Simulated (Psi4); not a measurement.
# HgCl2 (SMILES [Cl][Hg][Cl]): HF/def2-TZVPPD (density fitting, core potential, sweep point 5)

What is the vertical electron affinity of HgCl2 at HF/def2-TZVPPD (density fitting, core potential, sweep point 5)? 

The calculation is run with Psi4 1.11.

## 1. The system as given

HgCl2: 3 atoms, total charge 0, spin state singlet. As SMILES, `[Cl][Hg][Cl]`. The shape comes from GFN2-xTB, which is rough for such elements, and wasn't checked as a minimum.

Bond lengths: Hg1–Cl2 2.300 Å, Hg1–Cl3 2.303 Å. Angles: Cl2–Hg1–Cl3 179.5°.

## 2. The energy at HF/def2-TZVPPD (density fitting, core potential, sweep point 5)

Contents of job.py:

```python
import psi4

psi4.set_memory('1600 MB')
psi4.set_num_threads(1)
psi4.core.set_output_file('psi4.out', False)

mol = psi4.geometry("""
0 1
Hg    -0.006080    -0.003510     0.000820
Cl    -0.014700    -0.020320     2.301100
Cl     0.020780     0.023830    -2.301920
units angstrom
symmetry c1
""")

psi4.set_options({
    'basis': 'def2-TZVPPD',
    'puream': True,
    'scf_type': 'df',
})

E, wfn = psi4.energy("scf", molecule=mol, return_wfn=True)
print(f'total energy {E:.8f} hartree = {E * 27.211386:.5f} eV')
```

Run with:

```sh
$ python job.py
```

psi4.out:

```text
[...]
    !!!  WARNING: ECP capability is in beta. Please check occupations closely.  !!!
[...]
  Running in c1 symmetry.
[...]
  Nuclear repulsion =  189.558138752732077
[...]
  Multiplicity = 1
[...]
  Nalpha       = 27
  Nbeta        = 27
[...]
    Number of basis functions: 164
[...]
   @DF-RHF iter   1: -1071.53309911824090   -9.30531e-01   2.34424e-03 DIIS/ADIIS
[...]
   @DF-RHF iter   8: -1071.62330461818533   -7.94612e-08   4.33751e-07 DIIS
[...]
    Orbital Energies [Eh]
    ---------------------
    Doubly Occupied:
       1A   -104.828532     2A   -104.828271     3A    -10.555639
       4A    -10.555351     5A     -8.022330     6A     -8.022039
       7A     -8.021177     8A     -8.021177     9A     -8.020891
      10A     -8.020891    11A     -5.156061    12A     -3.148054
      13A     -3.145419    14A     -3.145419    15A     -1.082522
      16A     -1.062992    17A     -0.727575    18A     -0.727574
      19A     -0.725620    20A     -0.713091    21A     -0.713091
      22A     -0.511688    23A     -0.480341    24A     -0.469354
      25A     -0.469352    26A     -0.446456    27A     -0.446456
[...]
  @DF-RHF Final Energy: -1071.62330461818533
   => Energetics <=
    Nuclear Repulsion Energy =            189.5581387527320771
    One-Electron Energy =               -1918.2282544780348417
    Two-Electron Energy =                 657.0468111071174917
    Total Energy =                      -1071.6233046181853297
[...]
 Multipole Moments:
 ------------------------------------------------------------------------------------
     Multipole            Electronic (a.u.)      Nuclear  (a.u.)        Total (a.u.)
 ------------------------------------------------------------------------------------
 L = 1.  Multiply by 2.5417464519 to convert [e a0] to [Debye]
 Dipole X            :          0.4142058           -0.4002024            0.0140034
 Dipole Y            :          0.0516282           -0.0467449            0.0048833
 Dipole Z            :         -0.0000000            0.0000000           -0.0000000
 Magnitude           :                                                    0.0148304
[...]
```

Standard output:

```text
total energy -1071.62330462 hartree = -29160.35539 eV
```

It took 2.9 s on 1 thread of Intel Xeon Platinum 8375C at 2.90GHz (Ice Lake), shared host; peak memory 0.32 GiB.

## 3. The doublet anion, same level

Contents of calc.py:

```python
import psi4

psi4.set_memory(1600000000)
psi4.set_num_threads(1)
psi4.core.set_output_file('psi4.out', False)

m = psi4.geometry("""
-1 2
Hg    -0.006080    -0.003510     0.000820
Cl    -0.014700    -0.020320     2.301100
Cl     0.020780     0.023830    -2.301920
units angstrom
symmetry c1
""")

psi4.set_options({
    'basis': 'def2-TZVPPD',
    'reference': 'uhf',
    'puream': True,
    'scf_type': 'df',
    'maxiter': 150,
})

result, w = psi4.energy("scf", molecule=m, return_wfn=True)
print('E =', round(result, 9))
```

Run with:

```sh
$ python calc.py
```

psi4.out:

```text
[...]
    !!!  WARNING: ECP capability is in beta. Please check occupations closely.  !!!
[...]
  Running in c1 symmetry.
[...]
  Nuclear repulsion =  189.558138752732077
[...]
  Multiplicity = 2
[...]
  Nalpha       = 28
  Nbeta        = 27
[...]
    Number of basis functions: 164
[...]
   @DF-UHF iter   1: -1071.50467234140751   -9.02104e-01   2.75691e-03 ADIIS/DIIS
[...]
   @DF-UHF iter  12: -1071.61546267801646   -7.69139e-07   5.33073e-07 DIIS
[...]
   @S^2 Observed:                7.600338016E-01
[...]
    Orbital Energies [Eh]
    ---------------------
    Alpha Occupied:
       1A   -104.611105     2A   -104.610794     3A    -10.341175
       4A    -10.340837     5A     -7.810968     6A     -7.810631
       7A     -7.805525     8A     -7.805525     9A     -7.805191
      10A     -7.805190    11A     -4.913191    12A     -2.909708
      13A     -2.900086    14A     -2.900083    15A     -0.888665
      16A     -0.871763    17A     -0.521674    18A     -0.487971
      19A     -0.487965    20A     -0.470020    21A     -0.470020
      22A     -0.312980    23A     -0.308403    24A     -0.270571
      25A     -0.270566    26A     -0.245653    27A     -0.245653
      28A     -0.016493
    Alpha Virtual:
[...]
  @DF-UHF Final Energy: -1071.61546267801646
   => Energetics <=
    Nuclear Repulsion Energy =            189.5581387527320771
    One-Electron Energy =               -1930.2088736732987400
    Two-Electron Energy =                 669.0352722425501497
    Total Energy =                      -1071.6154626780166836
  UHF NO Occupations:
  HONO-2 :   26  A 1.9992312
  HONO-1 :   27  A 1.9970469
[...]
 Multipole Moments:
 ------------------------------------------------------------------------------------
     Multipole            Electronic (a.u.)      Nuclear  (a.u.)        Total (a.u.)
 ------------------------------------------------------------------------------------
 L = 1.  Multiply by 2.5417464519 to convert [e a0] to [Debye]
 Dipole X            :          0.3604747           -0.4002024           -0.0397277
 Dipole Y            :          0.0550209           -0.0467449            0.0082760
 Dipole Z            :          0.0000000            0.0000000            0.0000000
 Magnitude           :                                                    0.0405806
[...]
```

The script printed:

```text
E = -1071.615462678
```

Wall time 3.9 s (1 thread of Intel Xeon Platinum 8375C at 2.90GHz (Ice Lake), shared host); peak memory 0.33 GiB.

## 4. Results

At HF/def2-TZVPPD (density fitting, core potential, sweep point 5):

```
                                         quantity           value
                      singlet HgCl2: total energy  -1071.62330 Eh
                     singlet HgCl2: dipole moment          0.04 D
                       singlet HgCl2: HOMO energy       -12.15 eV
                       singlet HgCl2: LUMO energy         0.80 eV
                     singlet HgCl2: HOMO–LUMO gap        12.95 eV
                      doublet anion: total energy  -1071.61546 Eh
doublet anion: HOMO energy (highest over α and β)        -0.45 eV
 doublet anion: LUMO energy (lowest over α and β)         4.81 eV
                              doublet anion: ⟨S²⟩           0.760
vertical electron affinity (to the doublet anion)       -0.213 eV
```

**Reading.** The anion lies 0.21 eV (20.6 kJ/mol) above the neutral: the electron isn't bound at this level, and such a value depends on the basis. Hartree–Fock misses the correlation that binds many anions.
